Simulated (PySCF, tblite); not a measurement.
# C₈H₁₄O: Lewis adducts, NMR shifts, part 2 of 4

tblite 0.8.0 and PySCF 2.14.0. Atoms count from 0.

## 7. Infrared spectrum with GFN2-xTB

The job: settings as JSON, then the geometry in Å.

```
{"job": {"kind": "ir", "xc": "GFN2-xTB", "basis": "xTB"}, "charge": -1, "multiplicity": 1}
C      2.976404    -0.629926    -1.219617
C      1.480510    -0.598227    -0.749859
O      0.791838    -1.663655    -1.105808
C      1.529399    -0.331536     0.806259
C      0.143104    -0.443521     1.450261
C     -0.768966     0.663060     1.028525
C     -1.664376     0.575097     0.049229
C     -1.900056    -0.687954    -0.714533
C     -2.497988     1.759779    -0.362321
H      3.007834    -0.727877    -2.303532
H      3.478624    -1.492758    -0.783446
H      3.506260     0.279936    -0.927678
H      2.178255    -1.086064     1.263140
H      1.962287     0.657481     0.997757
H      0.248210    -0.433707     2.544861
H     -0.263490    -1.405947     1.140472
H     -0.625446     1.611604     1.540580
H     -2.484665    -0.497358    -1.613478
H     -0.918045    -1.145638    -0.989412
H     -2.435138    -1.417778    -0.103687
H     -2.284502     2.024403    -1.399064
H     -2.295334     2.628554     0.263644
H     -3.562062     1.521761    -0.293478
H      1.065293     0.369417    -1.195298
```

What it wrote:

```text
mode    cm-1     km/mol
  1      64.3      1.25
  2      85.1     10.73
  3     144.9     11.81
  4     158.7      1.37
  5     183.7     32.30
  6     193.1      2.62
  7     210.8      8.12
  8     291.2      5.58
  9     317.9      6.04
 10     354.2      0.28
 11     398.2      4.52
 12     425.1     32.60
 13     462.4      2.66
 14     500.5     16.14
 15     517.2      1.90
 16     537.2      0.83
 17     754.6     10.61
 18     810.5      7.92
 19     841.1      3.95
 20     865.2      2.32
 21     883.4     32.05
 22     959.2      3.31
 23     992.0      6.35
 24    1001.3      5.07
 25    1018.7     60.92
 26    1027.5     26.66
 27    1060.4     31.95
 28    1075.9     22.62
 29    1083.3      7.48
 30    1106.6      3.41
 31    1166.7     30.35
 32    1203.1     50.08
 33    1216.0    171.51
 34    1234.0     32.57
 35    1292.3     35.41
 36    1312.4     22.64
 37    1325.3     17.32
 38    1346.2     10.70
 39    1353.7      6.31
 40    1378.6     59.07
 41    1392.1      1.35
 42    1425.1     24.86
 43    1455.1      5.42
 44    1478.8      2.29
 45    1482.9      7.84
 46    1496.5      1.24
 47    1499.1      7.16
 48    1500.4      9.56
 49    1505.7      6.19
 50    1517.9      2.26
 51    1726.2     37.24
 52    2302.4    301.19
 53    2584.1    873.20
 54    2858.6    154.67
 55    2891.8    103.33
 56    2924.8    116.55
 57    2940.0    160.66
 58    2957.6     56.96
 59    2965.0     93.30
 60    2978.1     83.12
 61    2983.9     54.47
 62    2992.5    107.08
 63    3001.1     42.55
 64    3004.4    137.25
 65    3006.9     60.38
 66    3007.6     83.63
ZPE 544.487  H(298)-E 575.540  G(298)-E 452.189 kJ/mol  S 413.72 J/(mol K)
```

The strongest bands and the atoms that carry them (share of the mass-weighted mode):

| cm⁻¹ | km/mol | atoms |
| --- | --- | --- |
| 1216 | 171.5 | C1 40 %, O2 19 %, H12 11 % |
| 2302 | 301.2 | H23 93 % |
| 2584 | 873.2 | H18 91 % |
| 2859 | 154.7 | H14 92 % |
| 2925 | 116.5 | H12 85 % |
| 2940 | 160.7 | H11 89 % |
| 2992 | 107.1 | H10 82 %, H9 10 % |
| 3004 | 137.2 | H15 35 %, H17 33 %, H21 21 % |

## 8. Geometry optimisation at PBE0-D3(BJ)/ma-def2-SVP

This step treats C₈H₁₅O−, `CC(C)=CCC[C@@H](C)[O-]`.

The job, as its differences from that of step 7:

```diff
@@ -1,2 +1,2 @@
-{"job": {"kind": "ir", "xc": "GFN2-xTB", "basis": "xTB"}, "charge": -1, "multiplicity": 1}
+{"job": {"xc": "PBE0", "basis": "ma-def2-SVP", "d3": "d3bj", "grid": 1, "kind": "geom"}, "charge": -1, "multiplicity": 1}
 C      2.976404    -0.629926    -1.219617
```

What it wrote:

```text
step   0  E = -388.37429007  max force = 0.017560
step   1  E = -388.37824953  max force = 0.003339
step   2  E = -388.37845969  max force = 0.001065
step   3  E = -388.37864233  max force = 0.001023
step   4  E = -388.37878506  max force = 0.001092
step   5  E = -388.37887431  max force = 0.000986
step   6  E = -388.37894475  max force = 0.000463
step   7  E = -388.37897946  max force = 0.000386
step   8  E = -388.37899089  max force = 0.000206
optimisation converged
```

Run time: 4.3 min. Hardware: 1 thread of Arm Neoverse V1, shared host; peak memory 1.2 GiB.

Step by step:

| step | energy from step 0 (eV) | largest force component (eV/Å) |
| --- | --- | --- |
| 0 | 0.0000 | 0.9030 |
| 1 | -0.1077 | 0.1717 |
| 2 | -0.1135 | 0.0548 |
| 3 | -0.1184 | 0.0526 |
| 4 | -0.1223 | 0.0562 |
| 5 | -0.1247 | 0.0507 |
| 6 | -0.1267 | 0.0238 |
| 7 | -0.1276 | 0.0198 |
| 8 | -0.1279 | 0.0106 |

Distances of close pairs at the start and the end, largest changes first:

| bond | before (Å) | after (Å) | change (Å) |
| --- | --- | --- | --- |
| C0–C1 | 1.568 | 1.545 | -0.024 |
| C1–C3 | 1.580 | 1.558 | -0.022 |
| C1–O2 | 1.318 | 1.335 | +0.018 |
| C0–H10 | 1.089 | 1.106 | +0.016 |
| C0–H11 | 1.093 | 1.108 | +0.016 |
| C7–H19 | 1.092 | 1.107 | +0.016 |
| C5–C6 | 1.330 | 1.345 | +0.016 |
| C7–H17 | 1.089 | 1.105 | +0.015 |

The final coordinates are the input of the step that follows.

| at the end point | value |
| --- | --- |
| point group (found at 0.08 Å tolerance) | C1 |
| rotational constants (GHz, main isotopes) | 2.668, 0.890, 0.808 |

## 9. Single point (C₈H₁₅O−): wB97X-D3(BJ)/ma-def2-SVP

Geometry: PBE0-D3(BJ)/ma-def2-SVP.

The job: settings as JSON, then the geometry in Å.

```
{"job": {"kind": "sp", "xc": "wB97X", "basis": "ma-def2-SVP", "d3": "d3bj", "grid": 2}, "charge": -1, "multiplicity": 1}
C      2.978846    -0.710653    -1.257583
C      1.537038    -0.742473    -0.704301
O      0.934368    -1.923691    -0.860999
C      1.577515    -0.281526     0.783328
C      0.199547    -0.397244     1.439852
C     -0.775664     0.669041     1.042117
C     -1.687335     0.608196     0.054478
C     -1.864958    -0.590135    -0.834344
C     -2.599816     1.770042    -0.223776
H      2.963250    -0.979162    -2.326757
H      3.591098    -1.467281    -0.733158
H      3.463852     0.280109    -1.148367
H      2.275184    -0.953667     1.319896
H      1.974150     0.750565     0.874101
H      0.303724    -0.380261     2.540794
H     -0.172096    -1.394883     1.150627
H     -0.717757     1.612027     1.607516
H     -2.058756    -0.263841    -1.871697
H     -0.967154    -1.250517    -0.849069
H     -2.750574    -1.178147    -0.523820
H     -2.450720     2.152211    -1.250170
H     -2.438094     2.603349     0.478301
H     -3.661264     1.466489    -0.158573
H      1.009663     0.111250    -1.249940
```

What it wrote:

```text
coarse grid: 19080 points
cycle   1  E = -388.7599898199  dE =  1.166e+00  |g| = 9.295e-01  |ddm| = 6.237e+00
cycle   2  E = -386.4095825087  dE =  2.350e+00  |g| = 2.631e+00  |ddm| = 1.138e+03
cycle   3  E = -388.9320952705  dE = -2.523e+00  |g| = 3.374e-01  |ddm| = 1.136e+03
cycle   4  E = -388.9614626536  dE = -2.937e-02  |g| = 1.463e-01  |ddm| = 2.652e+00
cycle   5  E = -388.9666023363  dE = -5.140e-03  |g| = 2.259e-02  |ddm| = 1.399e+00
cycle   6  E = -388.9668110180  dE = -2.087e-04  |g| = 8.219e-03  |ddm| = 8.219e-01
cycle   7  E = -388.9668333011  dE = -2.228e-05  |g| = 3.927e-03  |ddm| = 2.713e-01
cycle   8  E = -388.9668380050  dE = -4.704e-06  |g| = 1.333e-03  |ddm| = 1.243e-01
final grid: 181456 points
cycle   9  E = -389.0235450855  dE = -3.070e-05  |g| = 6.663e-03  |ddm| = 1.025e-01
cycle  10  E = -389.0235410328  dE =  4.053e-06  |g| = 8.423e-03  |ddm| = 1.384e-01
cycle  11  E = -389.0235541095  dE = -1.308e-05  |g| = 4.100e-04  |ddm| = 7.803e-02
cycle  12  E = -389.0235541694  dE = -5.989e-08  |g| = 2.004e-04  |ddm| = 8.533e-03
cycle  13  E = -389.0235541863  dE = -1.695e-08  |g| = 3.797e-05  |ddm| = 4.826e-03
cycle  14  E = -389.0235541880  dE = -1.636e-09  |g| = 1.918e-05  |ddm| = 2.485e-03
converged SCF energy = -389.0235541880
```

Wall time 25 s (1 thread of Arm Neoverse V1, shared host); peak memory 1.1 GiB.

## 10. Single point (C8H15O−): wB97X-D3(BJ)/ma-def2-SVP in tetrahydrofuran

Geometry: PBE0-D3(BJ)/ma-def2-SVP.

The job, as its differences from that of step 9:

```diff
@@ -1,2 +1,2 @@
-{"job": {"kind": "sp", "xc": "wB97X", "basis": "ma-def2-SVP", "d3": "d3bj", "grid": 2}, "charge": -1, "multiplicity": 1}
+{"job": {"kind": "sp", "xc": "wB97X", "basis": "ma-def2-SVP", "d3": "d3bj", "grid": 2, "solvent": "tetrahydrofuran"}, "charge": -1, "multiplicity": 1}
 C      2.978846    -0.710653    -1.257583
```

What it wrote:

```text
final grid: 181456 points
cycle   1  E = -389.1056667377  dE = -4.256e-03  |g| = 4.446e-02  |ddm| = 4.100e+00
cycle   2  E = -389.1059635479  dE = -2.968e-04  |g| = 4.511e-02  |ddm| = 3.220e-01
cycle   3  E = -389.1063647362  dE = -4.012e-04  |g| = 7.140e-03  |ddm| = 2.714e-01
cycle   4  E = -389.1063928078  dE = -2.807e-05  |g| = 3.651e-03  |ddm| = 7.401e-02
cycle   5  E = -389.1063986927  dE = -5.885e-06  |g| = 7.012e-04  |ddm| = 3.073e-02
cycle   6  E = -389.1063990254  dE = -3.327e-07  |g| = 2.563e-04  |ddm| = 1.529e-02
cycle   7  E = -389.1063990698  dE = -4.443e-08  |g| = 1.011e-04  |ddm| = 8.989e-03
cycle   8  E = -389.1063990768  dE = -6.959e-09  |g| = 3.570e-05  |ddm| = 2.738e-03
converged SCF energy = -389.1063990768
```

Run time: 25 s. Hardware: 1 thread of Arm Neoverse V1, shared host; peak memory 1.4 GiB.

## 11. Single point (C8H14O): wB97X-D3(BJ)/ma-def2-SVP in tetrahydrofuran

Geometry: PBE0-D3(BJ)/ma-def2-SVP.

The job: settings as JSON, then the geometry in Å.

```
{"job": {"kind": "sp", "xc": "wB97X", "basis": "ma-def2-SVP", "d3": "d3bj", "grid": 2, "solvent": "tetrahydrofuran"}, "charge": 0, "multiplicity": 1}
C      2.350245     0.036141    -1.327509
C      1.709008    -1.022480    -0.475396
O      1.222658    -2.023929    -0.950893
C      1.651757    -0.773383     1.021968
C      0.197411    -0.672870     1.501802
C     -0.503992     0.520355     0.927966
C     -1.425779     0.540449    -0.051033
C     -1.955796    -0.679157    -0.744382
C     -2.003927     1.839068    -0.533117
H      2.367282    -0.269471    -2.381059
H      3.372450     0.250052    -0.976596
H      1.772437     0.969064    -1.216636
H      2.149397    -1.624527     1.516199
H      2.208876     0.139429     1.286942
H      0.197289    -0.607067     2.602850
H     -0.319806    -1.607574     1.241283
H     -0.193018     1.489125     1.342048
H     -1.733954    -0.632371    -1.823790
H     -1.530195    -1.616550    -0.367409
H     -3.054009    -0.728119    -0.651635
H     -1.820019     1.975030    -1.612746
H     -1.581758     2.702987    -0.000258
H     -3.099217     1.855473    -0.400098
```

What it wrote:

```text
final grid: 176080 points
cycle   1  E = -388.4260404007  dE = -8.296e-04  |g| = 3.016e-02  |ddm| = 4.005e-01
cycle   2  E = -388.4260298289  dE =  1.057e-05  |g| = 3.481e-02  |ddm| = 1.246e-01
cycle   3  E = -388.4262530069  dE = -2.232e-04  |g| = 3.608e-03  |ddm| = 3.438e-02
cycle   4  E = -388.4262595599  dE = -6.553e-06  |g| = 1.113e-03  |ddm| = 2.438e-02
cycle   5  E = -388.4262602310  dE = -6.712e-07  |g| = 3.055e-04  |ddm| = 7.430e-03
cycle   6  E = -388.4262602755  dE = -4.450e-08  |g| = 7.381e-05  |ddm| = 1.852e-03
cycle   7  E = -388.4262602795  dE = -3.929e-09  |g| = 2.734e-05  |ddm| = 8.518e-04
converged SCF energy = -388.4262602795
```

Run time: 21 s. Hardware: 1 thread of Arm Neoverse V1, shared host; peak memory 1.4 GiB.

## 12. Geometry optimisation with GFN2-xTB

This step treats C₈H₁₅O₂−, `CC(C)=CCC[C@@](C)([O-])O`.

The job: settings as JSON, then the geometry in Å.

```
{"job": {"kind": "relax", "xc": "GFN2-xTB", "basis": "xTB"}, "charge": -1, "multiplicity": 1}
C      2.366500     0.030000    -1.332800
C      1.698300    -1.013800    -0.498400
O      1.240100    -2.031500    -0.947700
C      1.649300    -0.758800     1.001400
C      0.194200    -0.676700     1.513100
C     -0.515000     0.518600     0.919200
C     -1.425400     0.546300    -0.062000
C     -1.944300    -0.670100    -0.739400
C     -1.994900     1.832200    -0.534300
H      2.357900    -0.272100    -2.375800
H      3.365500     0.246100    -0.983500
H      1.764000     0.962400    -1.216800
H      2.138200    -1.622200     1.532800
H      2.216300     0.137500     1.278100
H      0.189800    -0.590100     2.603400
H     -0.326200    -1.605700     1.262300
H     -0.191800     1.495300     1.345000
H     -1.737500    -0.643800    -1.827300
H     -1.532300    -1.610700    -0.359000
H     -3.044700    -0.725300    -0.642800
H     -1.827600     1.987600    -1.607600
H     -1.584700     2.707900    -0.001000
H     -3.087900     1.870700    -0.378200
O      0.553300    -0.627700    -1.292300
H     -0.186100    -0.334000    -1.820900
```

What it wrote:

```text
step      E/eV     max force
  0    -891.22837   20.453
  1    -894.67926    7.921
  2    -896.20132    3.928
  3    -896.94926    1.957
  4    -897.24372    2.097
  5    -897.60790    2.649
  6    -897.90021    2.316
  7    -898.53684    1.761
  8    -898.74115    2.049
  9    -898.96989    2.109
 10    -899.21274    0.935
 11    -899.29176    0.740
 12    -899.33910    0.837
 13    -899.40470    0.797
 14    -899.45674    0.691
 15    -899.49451    0.621
 16    -899.51949    0.312
 17    -899.54227    0.388
 18    -899.56226    0.446
 19    -899.57880    0.426
 20    -899.59577    0.485
 21    -899.61448    0.353
 22    -899.63501    0.422
 23    -899.65264    0.386
 24    -899.66702    0.472
 25    -899.68036    0.472
 26    -899.69524    0.436
 27    -899.71253    0.413
 28    -899.73201    0.338
 29    -899.75313    0.306
 30    -899.77529    0.272
 31    -899.78076    1.165
 32    -899.79617    0.692
 33    -899.81505    0.190
 34    -899.82378    0.289
 35    -899.83435    0.483
 36    -899.84040    0.247
 37    -899.84796    0.355
 38    -899.85543    0.144
 39    -899.86138    0.226
 40    -899.86842    0.162
 41    -899.87399    0.158
 42    -899.87955    0.257
 43    -899.88323    0.285
 44    -899.88841    0.178
 45    -899.89390    0.155
 46    -899.89725    0.149
 47    -899.90104    0.152
 48    -899.90376    0.135
 49    -899.90577    0.225
 50    -899.90751    0.200
 51    -899.90940    0.111
 52    -899.91193    0.174
 53    -899.91286    0.134
 54    -899.91433    0.089
 55    -899.91557    0.108
 56    -899.91687    0.098
 57    -899.91784    0.074
 58    -899.91864    0.056
 59    -899.91932    0.069
 60    -899.91984    0.119
 61    -899.92036    0.068
 62    -899.92095    0.050
 63    -899.92166    0.051
 64    -899.92233    0.054
 65    -899.92305    0.053
 66    -899.92371    0.060
 67    -899.92447    0.062
 68    -899.92538    0.072
 69    -899.92633    0.068
 70    -899.92714    0.077
 71    -899.92780    0.053
 72    -899.92852    0.142
 73    -899.92953    0.103
 74    -899.93117    0.115
 75    -899.93363    0.123
 76    -899.93510    0.155
 77    -899.93712    0.123
 78    -899.93977    0.134
 79    -899.94386    0.145
 80    -899.94929    0.211
 81    -899.95369    0.218
 82    -899.95986    0.169
 83    -899.96358    0.109
 84    -899.96818    0.153
 85    -899.97104    0.152
 86    -899.97520    0.119
 87    -899.97879    0.187
 88    -899.98253    0.181
 89    -899.98764    0.148
 90    -899.99430    0.155
 91    -899.99950    0.215
 92    -900.00498    0.177
 93    -900.00905    0.181
 94    -900.01386    0.112
 95    -900.01650    0.109
 96    -900.01925    0.098
 97    -900.02098    0.089
 98    -900.02327    0.123
 99    -900.02522    0.092
100    -900.02712    0.124
101    -900.02896    0.132
102    -900.03115    0.115
103    -900.03374    0.118
104    -900.03668    0.122
105    -900.03955    0.122
106    -900.04239    0.104
107    -900.04442    0.090
108    -900.04693    0.090
109    -900.04893    0.100
110    -900.05094    0.097
111    -900.05288    0.072
112    -900.05483    0.104
113    -900.05646    0.081
114    -900.05793    0.098
115    -900.05962    0.105
116    -900.06234    0.138
117    -900.06656    0.149
118    -900.07035    0.118
119    -900.07329    0.135
120    -900.07607    0.099
121    -900.07807    0.103
122    -900.08029    0.090
123    -900.08191    0.085
124    -900.08356    0.081
125    -900.08511    0.084
126    -900.08703    0.109
127    -900.08868    0.079
128    -900.08982    0.148
129    -900.09123    0.096
130    -900.09246    0.076
131    -900.09444    0.101
132    -900.09623    0.102
133    -900.10074    0.144
134    -900.10668    0.203
135    -900.09814    0.588
136    -900.11736    0.241
137    -900.12338    0.145
138    -900.13296    0.344
139    -900.14178    0.179
140    -900.14812    0.214
141    -900.16040    0.306
142    -900.16679    0.280
143    -900.17577    0.269
144    -900.18434    0.189
145    -900.18995    0.177
146    -900.19501    0.165
147    -900.20060    0.205
148    -900.20592    0.153
149    -900.20994    0.136
150    -900.21218    0.141
151    -900.21415    0.094
152    -900.21587    0.103
153    -900.21822    0.108
154    -900.22038    0.115
155    -900.22256    0.094
156    -900.22484    0.096
157    -900.22707    0.109
158    -900.22905    0.094
159    -900.23079    0.079
160    -900.23214    0.157
161    -900.23308    0.100
162    -900.23435    0.057
163    -900.23538    0.067
164    -900.23611    0.065
165    -900.23684    0.059
166    -900.23747    0.050
167    -900.23794    0.043
168    -900.23830    0.046
169    -900.23867    0.042
170    -900.23911    0.049
171    -900.23956    0.046
172    -900.23993    0.037
173    -900.24020    0.035
174    -900.24046    0.045
175    -900.24075    0.051
176    -900.24106    0.054
177    -900.24134    0.054
178    -900.24159    0.049
179    -900.24186    0.041
180    -900.24212    0.036
181    -900.24235    0.030
182    -900.24255    0.028
183    -900.24272    0.034
184    -900.24288    0.033
185    -900.24303    0.026
186    -900.24316    0.024
187    -900.24328    0.022
188    -900.24340    0.025
189    -900.24351    0.019
190    -900.24359    0.020
191    -900.24365    0.014
192    -900.24370    0.012
193    -900.24374    0.013
194    -900.24379    0.016
195    -900.24383    0.018
196    -900.24386    0.012
197    -900.24389    0.014
198    -900.24393    0.017
199    -900.24397    0.017
200    -900.24402    0.017
201    -900.24407    0.014
202    -900.24413    0.016
203    -900.24419    0.017
204    -900.24425    0.020
205    -900.24431    0.021
206    -900.24438    0.015
207    -900.24443    0.019
208    -900.24447    0.018
209    -900.24449    0.012
210    -900.24451    0.008
```

Along the way: (not every step is listed)

| step | energy from step 0 (eV) | largest force (eV/Å) |
| --- | --- | --- |
| 0 | 0.0000 | 20.4527 |
| 1 | -3.4509 | 7.9214 |
| 2 | -4.9729 | 3.9284 |
| 3 | -5.7209 | 1.9573 |
| 4 | -6.0154 | 2.0973 |
| 5 | -6.3795 | 2.6492 |
| 6 | -6.6718 | 2.3159 |
| 7 | -7.3085 | 1.7608 |
| 8 | -7.5128 | 2.0488 |
| 27 | -8.4842 | 0.4131 |
| 46 | -8.6689 | 0.1495 |
| 65 | -8.6947 | 0.0530 |
| 84 | -8.7398 | 0.1534 |
| 103 | -8.8054 | 0.1182 |
| 122 | -8.8519 | 0.0899 |
| 141 | -8.9320 | 0.3062 |
| 160 | -9.0038 | 0.1567 |
| 179 | -9.0135 | 0.0408 |
| 198 | -9.0156 | 0.0170 |
| 205 | -9.0159 | 0.0205 |
| 206 | -9.0160 | 0.0151 |
| 207 | -9.0161 | 0.0191 |
| 208 | -9.0161 | 0.0181 |
| 209 | -9.0161 | 0.0121 |
| 210 | -9.0161 | 0.0077 |

Distances of close pairs at the start and the end, largest changes first:

| bond | before (Å) | after (Å) | change (Å) |
| --- | --- | --- | --- |
| C1–O2 | 1.203 | 1.293 | +0.090 |
| C0–C1 | 1.494 | 1.565 | +0.071 |
| C1–C3 | 1.522 | 1.587 | +0.064 |
| C1–O23 | 1.446 | 1.495 | +0.049 |
| C3–H12 | 1.126 | 1.094 | -0.031 |
| C0–H11 | 1.116 | 1.089 | -0.027 |
| C5–H16 | 1.113 | 1.087 | -0.027 |
| C6–C8 | 1.484 | 1.505 | +0.022 |

The final coordinates are the input of the step that follows.

## 13. Vibrational analysis with GFN2-xTB

The job: settings as JSON, then the geometry in Å.

```
{"job": {"kind": "ir", "xc": "GFN2-xTB", "basis": "xTB"}, "charge": -1, "multiplicity": 1}
C      3.051852    -0.869675    -1.202227
C      1.552046    -0.658332    -0.807867
O      0.775049    -1.651718    -1.092360
C      1.558588    -0.217687     0.716289
C      0.180268    -0.367906     1.367558
C     -0.779015     0.692700     0.934863
C     -1.756034     0.539088     0.047750
C     -2.018692    -0.765169    -0.644134
C     -2.654475     1.682578    -0.341400
H      3.102335    -1.056307    -2.272278
H      3.448117    -1.734904    -0.673691
H      3.639114     0.015236    -0.962897
H      2.265270    -0.859457     1.251677
H      1.908420     0.815326     0.775305
H      0.289918    -0.323310     2.460492
H     -0.189842    -1.354866     1.089140
H     -0.617950     1.669746     1.382076
H     -2.622422    -0.616732    -1.539063
H     -1.052941    -1.230466    -0.918728
H     -2.549096    -1.457247     0.013149
H     -2.540840     1.907393    -1.403204
H     -2.419288     2.582124     0.225840
H     -3.701503     1.422956    -0.167108
O      1.182425     0.582602    -1.554842
H      0.283753     0.405942    -1.848836
```

What it wrote:

```text
mode    cm-1     km/mol
  1      57.7      1.38
  2      75.0      3.80
  3     132.7      3.91
  4     149.0      2.76
  5     157.7     17.47
  6     169.6     30.21
  7     184.6     64.44
  8     193.5      3.94
  9     281.7     10.65
 10     298.1      4.20
 11     340.5      4.50
 12     344.1      2.29
 13     389.7      1.89
 14     408.3      6.03
 15     433.6     26.64
 16     477.1      7.27
 17     500.1      7.45
 18     520.9      3.28
 19     584.0      9.63
 20     699.3     53.08
 21     764.6    127.16
 22     815.9      5.65
 23     844.2      1.24
 24     869.2     19.84
 25     924.8     49.15
 26     958.8     11.07
 27     992.5      5.76
 28     999.8      6.54
 29    1017.9     61.11
 30    1050.2     66.70
 31    1062.4     60.58
 32    1077.2     40.57
 33    1082.4     12.91
 34    1106.4     17.46
 35    1130.9     38.31
 36    1169.0     19.37
 37    1205.7      4.66
 38    1234.3     34.69
 39    1284.6     43.46
 40    1316.5      2.60
 41    1342.3     11.60
 42    1346.0     16.74
 43    1355.3    352.20
 44    1395.3      0.40
 45    1415.6      2.15
 46    1458.8      7.08
 47    1469.8      3.00
 48    1487.6      3.72
 49    1488.9      4.65
 50    1495.8      0.38
 51    1499.6      4.84
 52    1504.5      0.47
 53    1505.4      9.23
 54    1734.9     16.55
 55    2745.0    464.55
 56    2862.6    140.69
 57    2925.4    134.92
 58    2954.0     47.95
 59    2956.4     55.53
 60    2964.6     93.82
 61    2981.8     36.57
 62    2989.3     18.86
 63    2990.7    117.29
 64    3000.1    119.28
 65    3001.1     78.86
 66    3004.5     56.87
 67    3011.8    133.93
 68    3023.1     64.59
 69    3591.4      6.34
ZPE 555.101  H(298)-E 590.192  G(298)-E 458.725 kJ/mol  S 440.94 J/(mol K)
```

Which atoms move in the most intense modes:

| cm⁻¹ | km/mol | atoms |
| --- | --- | --- |
| 765 | 127.2 | C1 37 %, H9 10 % |
| 1355 | 352.2 | C1 44 %, O2 17 % |
| 2745 | 464.6 | H18 93 % |
| 2863 | 140.7 | H14 92 % |
| 2925 | 134.9 | H12 88 % |
| 2991 | 117.3 | H11 78 % |
| 3000 | 119.3 | H17 41 %, H15 29 % |
| 3012 | 133.9 | H21 82 % |

[end of part 2 of 4]
